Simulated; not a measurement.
# YMgAu: a trial structure relaxed, part 2 of 3

Aim: relax YMgAu from this start, LiBeP type (P4/nmm, No. 129), and see where it ends.

DFT PBE, scalar-relativistic, plane waves, PAW. Earlier steps stand in the parts before.

## Step 3: Rough relaxation on the coarse mesh (candidate A)

The input, input.yaml:

```yaml
crystal:
  lattice:
    - [4.4183358682, 0.0, 0.0]
    - [0.0, 4.4183358682, 0.0]
    - [0.0, 0.0, 7.3683721197]
  atoms:
    - { symbol: "Y", position: [0.0, 0.0, 0.0] }
    - { symbol: "Y", position: [0.5, 0.5, 0.0] }
    - { symbol: Mg, position: [0.5, 0.0, 0.659] }
    - { symbol: Mg, position: [0.0, 0.5, 0.341] }
    - { symbol: Au, position: [0.5, 0.0, 0.219] }
    - { symbol: Au, position: [0.0, 0.5, 0.781] }
basis:
  ecutwfc: 420
kpoints:
  mp_grid: { grid: [4, 4, 4] }
hamiltonian:
  xc: pbe
scf:
  occupations: { method: gaussian, width: 0.1 }
  lower_state_search: "off"
output:
  forces: true
  stress: true
  eigenvalues: true
relax:
  adjacent_minimum: "off"
  f_tol: 0.04
  max_steps: 70
  cell: { stress_tol: 0.4 }
```

Run with:

```
$ dft run input.yaml --threads 1 --pin off --max-ram 2560MiB --backend cpu --events-out ev --progress --plain --runs-dir out
```

Output:

```text
Warning: RAYON_NUM_THREADS=1 ignored (pool sized by the plan → 1); use --threads N
Engine: dft, aarch64-unknown-linux-gnu
Pseudopotentials: kind: paw
Pseudopotential: Y, paw, valence charge 11, recommended cutoff 420 eV (normal), Y.paw
Pseudopotential: Mg, paw, valence charge 10, recommended cutoff 420 eV (normal), Mg.paw
Pseudopotential: Au, paw, valence charge 19, recommended cutoff 420 eV (normal), Au.paw
Functional definition: PBE
  parameter kappa = 0.804
  parameter beta = 0.06672455060314922
  exchange = pbe_x(kappa = kappa, mu = beta*pi^2/3)
  correlation = pbe_c(beta = beta)
Crystal: 6 atoms, lattice volume = 143.843 Å³
Basis set: ecut = 420 eV, 2857 PW (Γ), exchange–correlation on 60×60×100 points (8 copies of the dense FFT grid, shifted against one another)
Bands: 48, of which v1, the nominal top of the filled ones, is band 40 counted from 1 (39 counted from 0)
Symmetry: 16 space group operations
Space group: P4/nmm (ITA 129), of the structure as read, at distance tolerance 5.2e-5 Å
k-points: 18 of 64
Non-local potential: Y, projectors of the file, l = 0: 3, l = 1: 2, l = 2: 2, l = 3: 1
Non-local potential: Mg, projectors of the file, l = 0: 3, l = 1: 2, l = 2: 1
Non-local potential: Au, projectors of the file, l = 0: 3, l = 1: 2, l = 2: 2, l = 3: 1
PAW form: soft (Blöchl's): semilocal exchange-correlation on the pseudo side does not see the compensation charge
PAW one-centre angular grid: Y, 590 points (default); XC on 64 Gauss nodes
PAW one-centre angular grid: Mg, 110 points (default); XC on 64 Gauss nodes
PAW one-centre angular grid: Au, 590 points (default); XC on 64 Gauss nodes
Initial density: superposition of atomic densities (neutral atoms: chi_scale 0, normalization atom), corrected by the library's trained network
Initial wavefunctions: pseudopotential atomic-orbital guess
Functional: x = pbe(κ = 0.804, μ = 0.2195149727645171), c = pbe(β = 0.06672455060314922)
SCF iter   1: F=—  HF=-37844.427287 eV  |F-HF|=—  |Δ(HF+E_count)|=         —  Δρ=3.08e-3  dr2=2.04e-2  ethr=1.77e-3  ⟨swp⟩=6.1  Hψ=2919  notcnv=0
preconditioner: auto → Kerker (q_TF=auto, 2.474 Å⁻¹)  [metal: Δε(μ)=0.029 eV  Ē_g=6.237 eV  σ=0.100 eV  W_gap=0.16  n_scr=36 (ndim 8)  ℏωp=17.5 eV  f_vac=0.002  D(μ)=5.37/eV (n_scr^D=38)]
SCF iter   2: F=—  HF=-37844.427001 eV  |F-HF|=—  |Δ(HF+E_count)|=   2.86e-4  Δρ=1.91e-3  dr2=8.94e-3  ethr=2.55e-5  ⟨swp⟩=2.0  Hψ=1263  notcnv=0
SCF iter   3: F=—  HF=-37844.425629 eV  |F-HF|=—  |Δ(HF+E_count)|=   1.37e-3  Δρ=5.71e-4  dr2=1.31e-3  ethr=1.12e-5  ⟨swp⟩=2.0  Hψ=1117  notcnv=0
SCF iter   4: F=—  HF=-37844.425539 eV  |F-HF|=—  |Δ(HF+E_count)|=   9.04e-5  Δρ=2.64e-4  dr2=3.16e-4  ethr=1.63e-6  ⟨swp⟩=2.0  Hψ=1031  notcnv=0
SCF iter   5: F=—  HF=-37844.425533 eV  |F-HF|=—  |Δ(HF+E_count)|=   6.32e-6  Δρ=1.37e-4  dr2=5.59e-5  ethr=3.95e-7  ⟨swp⟩=2.0  Hψ=1072  notcnv=0
SCF iter   6: F=—  HF=-37844.425581 eV  |F-HF|=—  |Δ(HF+E_count)|=   4.85e-5  Δρ=3.35e-5  dr2=4.94e-6  ethr=6.99e-8  ⟨swp⟩=2.0  Hψ=1075  notcnv=0
SCF iter   7: F=—  HF=-37844.425581 eV  |F-HF|=—  |Δ(HF+E_count)|=   1.14e-7  Δρ=9.86e-6  dr2=2.25e-7  ethr=6.17e-9  ⟨swp⟩=2.0  Hψ=921  notcnv=0
SCF iter   8: F=-37844.425581 eV  HF=-37844.425581 eV  |F-HF|=2.79e-9  |Δ(HF+E_count)|=   5.43e-9  Δρ=2.67e-6  dr2=1.23e-8  ethr=1.25e-10  ⟨swp⟩=8.1  Hψ=3222  notcnv=0
SCF 1 converged in 8 iterations: F = -37844.425581 eV  dr2 = 1.23e-8
relax step   1: F+E_penalty+E_count = -37844.42558090 eV  Δ(F+E_penalty+E_count) = +0.000e0 eV  max|allowed force component| = 2.692e0 eV/Å  Δτ_max = 0.0000 Å  P = +11.196 GPa  Ω = 143.843 Å³  (8 SCF iters, dr2 threshold 1.00e-7 eV, accepted)
Crystal: 6 atoms, lattice volume = 155.365 Å³
Basis set: ecut = 420 eV, 3025 PW (Γ), exchange–correlation on 60×60×100 points (8 copies of the dense FFT grid, shifted against one another)
Initial density: handed on by an earlier stage of this run
Initial wavefunctions: those handed on with the density
iter 1 solved again at ethr=1.74e-3 eV; its pass at ethr=3.10e-3 eV (dr2=1.39e0 eV) is discarded
SCF iter   1: F=—  HF=-37846.019627 eV  |F-HF|=—  |Δ(HF+E_count)|=         —  Δρ=2.74e-2  dr2=1.41e0  ethr=1.74e-3  ⟨swp⟩=1.0  Hψ=3794  notcnv=0
preconditioner: auto → Kerker (q_TF=auto, 2.443 Å⁻¹)  [metal: Δε(μ)=0.038 eV  Ē_g=6.007 eV  σ=0.100 eV  W_gap=0.21  n_scr=36 (ndim 8)  ℏωp=16.9 eV  f_vac=0.000  D(μ)=5.40/eV (n_scr^D=36)]
SCF iter   2: F=—  HF=-37845.685687 eV  |F-HF|=—  |Δ(HF+E_count)|=   3.34e-1  Δρ=1.41e-2  dr2=3.30e-1  ethr=1.74e-3  ⟨swp⟩=2.1  Hψ=1257  notcnv=0
SCF iter   3: F=—  HF=-37845.588097 eV  |F-HF|=—  |Δ(HF+E_count)|=   9.76e-2  Δρ=2.33e-3  dr2=9.59e-3  ethr=4.13e-4  ⟨swp⟩=2.0  Hψ=1397  notcnv=0  defer=35
SCF iter   4: F=—  HF=-37845.587069 eV  |F-HF|=—  |Δ(HF+E_count)|=   1.03e-3  Δρ=7.81e-4  dr2=9.17e-4  ethr=1.20e-5  ⟨swp⟩=2.0  Hψ=1104  notcnv=0  defer=35
SCF iter   5: F=—  HF=-37845.586999 eV  |F-HF|=—  |Δ(HF+E_count)|=   7.07e-5  Δρ=1.69e-4  dr2=8.67e-5  ethr=1.15e-6  ⟨swp⟩=2.0  Hψ=1164  notcnv=0  defer=35
SCF iter   6: F=—  HF=-37845.587097 eV  |F-HF|=—  |Δ(HF+E_count)|=   9.82e-5  Δρ=4.65e-5  dr2=5.13e-6  ethr=1.08e-7  ⟨swp⟩=2.0  Hψ=1194  notcnv=0  defer=35
SCF iter   7: F=-37845.587097 eV  HF=-37845.587097 eV  |F-HF|=3.74e-8  |Δ(HF+E_count)|=   4.61e-8  Δρ=1.31e-5  dr2=4.28e-7  ethr=7.50e-10  ⟨swp⟩=9.5  Hψ=3614  notcnv=0
SCF 2 converged in 7 iterations: F = -37845.587097 eV  dr2 = 4.28e-7
relax step   2: F+E_penalty+E_count = -37845.58709695 eV  Δ(F+E_penalty+E_count) = -1.162e0 eV  max|allowed force component| = 6.517e-1 eV/Å  Δτ_max = 0.1950 Å  P = +0.812 GPa  Ω = 155.365 Å³  energy of the carried Pulay correction = -1.319e-3 eV  (7 SCF iters, dr2 threshold 6.00e-7 eV, accepted)
Crystal: 6 atoms, lattice volume = 152.497 Å³
Basis set: ecut = 420 eV, 2993 PW (Γ), exchange–correlation on 60×60×100 points (8 copies of the dense FFT grid, shifted against one another)
iter 1 solved again at ethr=4.03e-4 eV; its pass at ethr=3.10e-3 eV (dr2=3.22e-1 eV) is discarded
SCF iter   1: F=—  HF=-37845.918710 eV  |F-HF|=—  |Δ(HF+E_count)|=         —  Δρ=1.60e-2  dr2=3.19e-1  ethr=4.03e-4  ⟨swp⟩=1.0  Hψ=3789  notcnv=0
preconditioner: auto → Resta (q_TF=auto, 2.450 Å⁻¹)  ε∞=10.1  [insulator: Δε(μ)=0.111 eV  Ē_g=5.640 eV  σ=0.100 eV  W_gap=0.56  n_scr=36 (ndim 8)  ℏωp=17.0 eV  f_vac=0.000  D(μ)=3.93/eV (n_scr^D=28)  ε∞_Penn≈10.1]
SCF iter   2: F=—  HF=-37845.837453 eV  |F-HF|=—  |Δ(HF+E_count)|=   8.13e-2  Δρ=8.17e-3  dr2=7.13e-2  ethr=3.99e-4  ⟨swp⟩=2.0  Hψ=1241  notcnv=0
SCF iter   3: F=—  HF=-37845.816567 eV  |F-HF|=—  |Δ(HF+E_count)|=   2.09e-2  Δρ=1.47e-3  dr2=3.46e-3  ethr=8.91e-5  ⟨swp⟩=2.0  Hψ=1487  notcnv=0
SCF iter   4: F=—  HF=-37845.816142 eV  |F-HF|=—  |Δ(HF+E_count)|=   4.25e-4  Δρ=4.99e-4  dr2=5.48e-4  ethr=4.33e-6  ⟨swp⟩=2.0  Hψ=1508  notcnv=0
SCF iter   5: F=—  HF=-37845.816193 eV  |F-HF|=—  |Δ(HF+E_count)|=   5.07e-5  Δρ=1.54e-4  dr2=5.48e-5  ethr=6.86e-7  ⟨swp⟩=2.0  Hψ=1119  notcnv=0
SCF iter   6: F=—  HF=-37845.816188 eV  |F-HF|=—  |Δ(HF+E_count)|=   4.77e-6  Δρ=3.36e-5  dr2=3.49e-6  ethr=6.85e-8  ⟨swp⟩=2.3  Hψ=1155  notcnv=0
SCF iter   7: F=-37845.816188 eV  HF=-37845.816188 eV  |F-HF|=2.60e-8  |Δ(HF+E_count)|=   3.99e-8  Δρ=9.04e-6  dr2=1.80e-7  ethr=7.50e-10  ⟨swp⟩=5.8  Hψ=3379  notcnv=0
SCF 3 converged in 7 iterations: F = -37845.816188 eV  dr2 = 1.80e-7
relax step   3: F+E_penalty+E_count = -37845.81618844 eV  Δ(F+E_penalty+E_count) = -2.291e-1 eV  max|allowed force component| = 1.558e-1 eV/Å  Δτ_max = 0.1711 Å  P = +0.581 GPa  Ω = 152.497 Å³  energy of the carried Pulay correction = -1.000e-3 eV  (7 SCF iters, dr2 threshold 6.00e-7 eV, accepted)
[... from here on, the SCF cycles and remarks between the steps are left out ...]
relax step   4: F+E_penalty+E_count = -37845.83485536 eV  Δ(F+E_penalty+E_count) = -1.867e-2 eV  max|allowed force component| = 6.391e-2 eV/Å  Δτ_max = 0.0416 Å  P = +0.183 GPa  Ω = 154.966 Å³  energy of the carried Pulay correction = -1.275e-3 eV  (7 SCF iters, dr2 threshold 6.00e-7 eV, accepted)
relax step   5: F+E_penalty+E_count = -37845.88166140 eV  Δ(F+E_penalty+E_count) = -4.681e-2 eV  max|allowed force component| = 9.128e-2 eV/Å  Δτ_max = 0.0650 Å  P = -0.144 GPa  Ω = 158.999 Å³  energy of the carried Pulay correction = -1.714e-3 eV  (7 SCF iters, dr2 threshold 6.00e-7 eV, accepted)
relax step   6: F+E_penalty+E_count = -37845.90527958 eV  Δ(F+E_penalty+E_count) = -2.362e-2 eV  max|allowed force component| = 7.946e-2 eV/Å  Δτ_max = 0.0995 Å  P = -0.552 GPa  Ω = 163.634 Å³  energy of the carried Pulay correction = -2.204e-3 eV  (8 SCF iters, dr2 threshold 6.00e-7 eV, accepted)
relax step   7: F+E_penalty+E_count = -37845.55755791 eV  Δ(F+E_penalty+E_count) = +3.477e-1 eV  max|allowed force component| = 1.305e0 eV/Å  Δτ_max = 0.1580 Å  P = +4.705 GPa  Ω = 149.065 Å³  energy of the carried Pulay correction = -6.104e-4 eV  (7 SCF iters, dr2 threshold 6.00e-7 eV, rejected (line search))
relax step   8: F+E_penalty+E_count = -37845.90761337 eV  Δ(F+E_penalty+E_count) = -2.334e-3 eV  max|allowed force component| = 1.908e-1 eV/Å  Δτ_max = 0.0369 Å  P = +0.832 GPa  Ω = 159.409 Å³  energy of the carried Pulay correction = -1.758e-3 eV  (10 SCF iters, accepted)
relax step   9: F+E_penalty+E_count = -37845.91634623 eV  Δ(F+E_penalty+E_count) = -8.733e-3 eV  max|allowed force component| = 6.578e-2 eV/Å  Δτ_max = 0.0444 Å  P = +0.042 GPa  Ω = 160.402 Å³  energy of the carried Pulay correction = -1.864e-3 eV  (7 SCF iters, dr2 threshold 6.00e-7 eV, accepted)
relax step  10: F+E_penalty+E_count = -37845.91708330 eV  Δ(F+E_penalty+E_count) = -7.371e-4 eV  max|allowed force component| = 1.857e-2 eV/Å  Δτ_max = 0.0213 Å  P = -0.175 GPa  Ω = 161.297 Å³  energy of the carried Pulay correction = -1.959e-3 eV  (7 SCF iters, dr2 threshold 2.70e-7 eV, accepted)
Basis set: ecut = 420 eV, 3139 PW (Γ), exchange–correlation on 72×72×96 points (8 copies of the dense FFT grid, shifted against one another)
Initial wavefunctions: pseudopotential atomic-orbital guess (no wavefunctions were taken with the density)
iter 1 solved again at ethr=2.29e-7 eV; its pass at ethr=3.10e-3 eV (dr2=1.83e-4 eV) is discarded
SCF iter   1: F=—  HF=-37845.901553 eV  |F-HF|=—  |Δ(HF+E_count)|=         —  Δρ=1.37e-3  dr2=9.91e-5  ethr=2.29e-7  ⟨swp⟩=3.0  Hψ=5061  notcnv=0
preconditioner: auto → Kerker (q_TF=auto, 2.427 Å⁻¹)  [metal: Δε(μ)=0.067 eV  Ē_g=5.636 eV  σ=0.100 eV  W_gap=0.34  n_scr=36 (ndim 8)  ℏωp=16.5 eV  f_vac=0.000  D(μ)=3.65/eV (n_scr^D=20)]
SCF iter   2: F=—  HF=-37845.916991 eV  |F-HF|=—  |Δ(HF+E_count)|=   1.54e-2  Δρ=6.95e-4  dr2=1.96e-5  ethr=1.24e-7  ⟨swp⟩=2.0  Hψ=1159  notcnv=0
SCF iter   3: F=—  HF=-37845.921992 eV  |F-HF|=—  |Δ(HF+E_count)|=   5.00e-3  Δρ=8.82e-5  dr2=1.28e-6  ethr=2.45e-8  ⟨swp⟩=2.0  Hψ=1135  notcnv=0
SCF iter   4: F=—  HF=-37845.922062 eV  |F-HF|=—  |Δ(HF+E_count)|=   6.99e-5  Δρ=9.38e-6  dr2=2.62e-7  ethr=1.60e-9  ⟨swp⟩=2.0  Hψ=1510  notcnv=0
SCF iter   5: F=—  HF=-37845.922062 eV  |F-HF|=—  |Δ(HF+E_count)|=   1.58e-7  Δρ=3.84e-6  dr2=7.58e-8  ethr=3.28e-10  ⟨swp⟩=2.0  Hψ=944  notcnv=0
SCF iter   6: F=-37845.922062 eV  HF=-37845.922062 eV  |F-HF|=4.00e-10  |Δ(HF+E_count)|=   3.74e-9  Δρ=9.69e-7  dr2=3.18e-9  ethr=4.80e-12  ⟨swp⟩=3.6  Hψ=3123  notcnv=0
SCF 11 converged in 6 iterations: F = -37845.922062 eV  dr2 = 3.18e-9
relax step  11: F+E_penalty+E_count = -37845.92206249 eV  Δ(F+E_penalty+E_count) = -4.979e-3 eV  max|allowed force component| = 1.848e-2 eV/Å  Δτ_max = 0.0000 Å  P = -0.109 GPa  Ω = 161.297 Å³  stress off target by 2.71e-1 GPa  SCF on the basis re-selected at this cell (its energy is not comparable with the rows above)  (6 SCF iters)
basis re-selected at this cell: Δ(F+E_penalty+E_count) = -4.979e-3 eV, ΔP = +0.066 GPa vs the last step (what re-selecting the basis moved, of the pressure what is left beyond the Pulay correction that the steps carried, after the strain that the cell walked since its last selection, with what the two solves' SCF thresholds leave and, on support functions, any second-order correction that the steps lacked; it is no measure of the basis error at this ecutwfc). The dense FFT grid was sized anew with the basis: this SCF ran on 36×36×48 points, the steps before it on 30×30×50, so part of this shift can come from that change (see relax.cell in the input reference). This SCF's stress stands 2.71e-1 GPa from its target on what of the cell is left free (relax.cell.stress_tol is 4.00e-1 GPa) and its largest allowed force component is 1.85e-2 eV/Å (relax.f_tol is 4.00e-2 eV/Å): within both
SCF converged after 6 iterations
Free energy (F): -37845.922062 eV
Harris-Foulkes:  -37845.922062 eV  (|F-HF|=4.00e-10)
Internal energy: -37845.903783 eV  (E = F + TS)
E sigma→0 (E₀):  -37845.912923 eV
Entropy (-TS):   -0.018280 eV (-3.047 meV/atom)
Fermi energy:    9.466220 eV
--- Per-component energies (eV) ---
  E_band       = -1748.209046
  E_kinetic    = 1969.464401
  E_local      = -10248.407213  (includes V_loc(G=0)·N_el)
  E_nonlocal   = 432.750216
  E_hartree    = 4003.709345
  E_xc         = -860.875563
  E_vxc        = -1023.539136  (∫ρ·V_xc dr)
  E_paw        = -25647.447566  (= ΣΔE_a)
  E_vpaw       = -885.900147  (= ΣTr[D̂ρ^β])
  E_aug_tail   = 0.002855  (compensation charges beyond the density's cutoff)
  E_ewald      = -7495.100258
  E_smearing   = -0.018280  (= −TS)
  E_closure    = -0.000000  (closes the sum)
  Σ components = -37845.922062   (vs F -37845.922062, Δ=0.00e0)
--- Forces (eV/Å), atoms counted from 1 ---
  atom   1  Y     -0.00000000     0.00000000    -0.00000000
  atom   2  Y      0.00000000     0.00000000     0.00000000
  atom   3  Mg    -0.00000000     0.00000000     0.00247117
  atom   4  Mg     0.00000000     0.00000000    -0.00247117
  atom   5  Au     0.00000000     0.00000000    -0.01848128
  atom   6  Au    -0.00000000     0.00000000     0.01848128
  max |Σ_I F_I| component: 0.00e0 eV/Å
--- Stress (GPa, compression-positive) ---
       -0.027406       0.000000       0.000000
        0.000000      -0.027406      -0.000000
        0.000000      -0.000000      -0.271475
  P = ⅓ Tr σ = -0.1088 GPa (-1.088 kbar)
--- Band table (eV; the first three rows and the last of 18) ---
  k-point 0: bands = ["-96.6968", "-96.6968", "-66.6343", "-66.6342", "-48.1172", "-48.1170", "-48.0934", "-48.0934", "-48.0933", "-48.0933", "-33.4296", "-33.4002", "-33.4002", "-33.3993", "-33.3993", "-33.3690", "-33.3682", "-33.3551", "-13.6411", "-13.6411", "-13.4723", "-13.3646", "-13.2428", "-13.2428", "2.9422", "4.2905", "4.5820", "4.5868", "4.6249", "4.7579", "4.7579", "4.7628", "4.7628", "4.8348", "4.9468", "5.4492", "6.9016", "8.1364", "9.4054", "9.4054", "9.8608", "10.2840", "10.2840", "11.3403", "11.7641", "11.8495", "12.4057", "12.4529"]
  k-point 1: bands = ["-96.6968", "-96.6968", "-66.6343", "-66.6342", "-48.1172", "-48.1170", "-48.0934", "-48.0934", "-48.0933", "-48.0933", "-33.4297", "-33.4002", "-33.4002", "-33.3993", "-33.3993", "-33.3693", "-33.3678", "-33.3551", "-13.6411", "-13.6411", "-13.4724", "-13.3646", "-13.2428", "-13.2428", "3.1605", "4.3439", "4.5386", "4.6058", "4.6387", "4.7125", "4.7125", "4.8143", "4.8170", "4.8170", "4.8366", "4.9314", "7.0311", "8.6212", "9.0732", "9.0732", "9.8619", "10.5673", "10.8794", "10.8794", "12.0209", "12.0797", "12.4056", "12.4056"]
  k-point 2: bands = ["-96.6968", "-96.6968", "-66.6343", "-66.6342", "-48.1172", "-48.1170", "-48.0934", "-48.0934", "-48.0933", "-48.0933", "-33.4299", "-33.4002", "-33.4002", "-33.3993", "-33.3993", "-33.3694", "-33.3675", "-33.3551", "-13.6411", "-13.6411", "-13.4725", "-13.3647", "-13.2428", "-13.2428", "3.6315", "4.0227", "4.4612", "4.5029", "4.6359", "4.6540", "4.6949", "4.6949", "4.7875", "4.8435", "4.8435", "4.9144", "7.0888", "8.8727", "8.8727", "8.9587", "9.8629", "10.5450", "11.4549", "11.4549", "11.7187", "12.3010", "12.3630", "12.3630"]
  k-point 17: bands = ["-96.6968", "-96.6968", "-66.6342", "-66.6342", "-48.1171", "-48.1171", "-48.0936", "-48.0936", "-48.0934", "-48.0934", "-33.4024", "-33.4024", "-33.4004", "-33.4004", "-33.3875", "-33.3875", "-33.3692", "-33.3692", "-13.7071", "-13.7071", "-13.4089", "-13.4089", "-13.2021", "-13.2021", "4.4617", "4.4617", "4.4811", "4.4811", "4.5849", "4.5849", "4.6415", "4.6415", "4.8363", "4.8363", "5.5752", "5.5752", "8.0892", "8.0892", "8.3894", "8.3894", "8.7550", "8.7550", "10.6792", "10.6792", "10.7967", "10.7967", "12.1669", "12.1669"]
--- Relaxed structure (10 steps of the walk, 9 accepted, 1 SCFs on fresh bases) ---
  F+E_penalty+E_count = -37845.92206249 eV   max|allowed force component| = 1.848e-2 eV/Å   (the final SCF, on the basis selected at the relaxed cell)
  cell:  # Å, volume = 161.2965 Å³
    - [4.861830369250414, 2.0300787752033394e-33, 0.0]
    - [2.0300787752033394e-33, 4.861830369250414, 0.0]
    - [0.0, 0.0, 6.8237870170752455]
  atoms:
    - { symbol: Y, position: [2.0858250674820745e-35, 1.4614964758547869e-36, -1.412569925456562e-18] }
    - { symbol: Y, position: [0.49999999999999994, 0.49999999999999994, -1.4125699254565625e-18] }
    - { symbol: Mg, position: [0.49999999999999994, 1.4614964758547507e-36, 0.6313816279066411] }
    - { symbol: Mg, position: [-8.002757401767959e-36, 0.49999999999999994, 0.368618372093359] }
    - { symbol: Au, position: [0.49999999999999994, 4.526382289297827e-36, 0.23881478867435815] }
    - { symbol: Au, position: [-1.872985774881892e-36, 0.49999999999999994, 0.7611852113256418] }
```

It took 1.7 min on 1 thread of Arm Neoverse V1, shared host; peak memory 0.46 GiB.

Step by step:

```csv
step,E - E(step 1) (eV/cell),largest force component (eV/Å),pressure (GPa),volume (Å³)
1,0.0000,2.6925,11.20,143.84
2,-1.1615,0.6517,0.81,155.36
3,-1.3906,0.1558,0.58,152.50
4,-1.4093,0.0639,0.18,154.97
5,-1.4561,0.0913,-0.14,159.00
6,-1.4797,0.0795,-0.55,163.63
7,-1.1320,1.3048,4.70,149.06
8,-1.4820,0.1908,0.83,159.41
9,-1.4908,0.0658,0.04,160.40
10,-1.4915,0.0186,-0.17,161.30
11,-1.4965,0.0185,-0.11,161.30
```

Step 1 is the start. Step 11 repeats the geometry before it on a plane-wave basis chosen anew for that cell, so its energy need not be comparable with the rows above. Step 7 was tried and not accepted.

|  | before | after | change |
| --- | --- | --- | --- |
| a (Å) | 4.418 | 4.862 | +10.0 % |
| b (Å) | 4.418 | 4.862 | +10.0 % |
| c (Å) | 7.368 | 6.824 | -7.4 % |
| volume (Å³/atom) | 23.97 | 26.88 | +12.1 % |
| shortest distance (Å) | 2.736 | 2.679 | -2.1 % |
| space group (0.01 Å) | P4/nmm | P4/nmm | same |

The run keeps the 16 symmetry operations of the start, so it could not have lowered the symmetry.

(Part 2 of 3 ends here.)
